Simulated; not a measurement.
# ScIr2: one candidate structure, part 4 of 4

Aim: relax ScIr2 from this start, CaCl2 type (Pnnm, No. 58), and see where it ends.

DFT PBE, scalar-relativistic, plane waves, PAW. The steps go on from the part before.

### 5 Variant: mixing.algorithm broyden, mixing.beta 0.9, mixing.ndim 8, n_extra_bands 8

The input, input.yaml:

```yaml
crystal:
  lattice:
    - [-1.4443553333, 2.2564601793, 4.1150687761]
    - [1.4443553333, -2.2564601793, 4.1150687761]
    - [1.4443553333, 2.2564601793, -4.1150687761]
  atoms:
    - { symbol: Sc, position: [0.0, 0.0, 0.0] }
    - { symbol: Ir, position: [0.7286585752, 0.2286585752, 0.5] }
    - { symbol: Ir, position: [0.2713414248, 0.7713414248, 0.5] }
basis:
  ecutwfc: 420
kpoints:
  mp_grid: { grid: [18, 18, 18] }
hamiltonian:
  xc: pbe
scf:
  occupations: { method: gaussian, width: 0.1 }
  mixing: { algorithm: broyden, beta: 0.9, ndim: 8 }
  n_extra_bands: 8
output:
  forces: true
  eigenvalues: true
  stress: true
```

The run is started by

```
$ dft run input.yaml --threads 1 --pin off --max-ram 2560MiB --backend cpu --events-out ev --progress --plain --runs-dir out
```

Output, cut to the lines that bear on the results:

```text
Warning: RAYON_NUM_THREADS=1 ignored (pool sized by the plan → 1); use --threads N
scf.n_extra_bands = 8 over 23 filled bands (N_el = 45.0): the run solves 31 bands
[...]
Pseudopotentials: kind: paw
Pseudopotential: Sc, paw, valence charge 11, recommended cutoff 420 eV (normal), Sc.paw
Pseudopotential: Ir, paw, valence charge 17, recommended cutoff 420 eV (normal), Ir.paw
Functional definition: PBE
[...]
Crystal: 3 atoms, lattice volume = 53.646 Å³
[...]
Fermi energy:    17.164057 eV
[...]
--- Forces (eV/Å), atoms counted from 1 ---
  atom   1  Sc     0.00000000     0.00000000     0.00000000
  atom   2  Ir     0.00000000     0.00000000     0.00005224
  atom   3  Ir     0.00000000     0.00000000    -0.00005224
[...]
--- Stress (GPa, compression-positive) ---
       -0.001317       0.000000       0.000000
        0.000000      -0.000072       0.000000
        0.000000       0.000000      -0.001022
  P = ⅓ Tr σ = -0.0008 GPa (-0.008 kbar)
--- Band table (eV; the first three rows and the last of 865) ---
[...]
```

Wall time 85 s (1 thread of Intel Xeon Platinum 8259CL at 2.50GHz (Skylake/Cascade Lake), shared host); peak memory 1.2 GiB.

```tsv
run	ending	energy change	pressure (GPa)	gap (eV)	force (eV/Å)	cycles	time
step 4	converged	0	0.0	0.00	0.00	-	9.8 min
variant	converged	0.0 meV/atom	0.0	0.00	0.00	7	85 s
```

Same state: the changed mixing and band count leaves the energy within 0.5 meV/atom.

### 6 Results

This closing draws on all 4 parts. Changes of volume or cell count from the first structure of part 1.

Formation energies count from the elements, computed with the same settings in runs not shown here.

| quantity | value |
| --- | --- |
| cell (conventional) | a = 2.889 Å, b = 4.513 Å, c = 8.230 Å, α = 90.00°, β = 90.00°, γ = 90.00° |
| space group | Immm (No. 71) |
| volume | 17.88 Å³/atom |
| gap on the mesh | none (metal) |
| formation energy from the elements | -0.365 eV/atom |

**Reading.** The structure ended in another space group than at the start: Pnnm to Immm. With -0.37 eV/atom it lies under the elements, which doesn't yet make it stable against other compounds of them. The runs treat Ir without spin-orbit coupling.
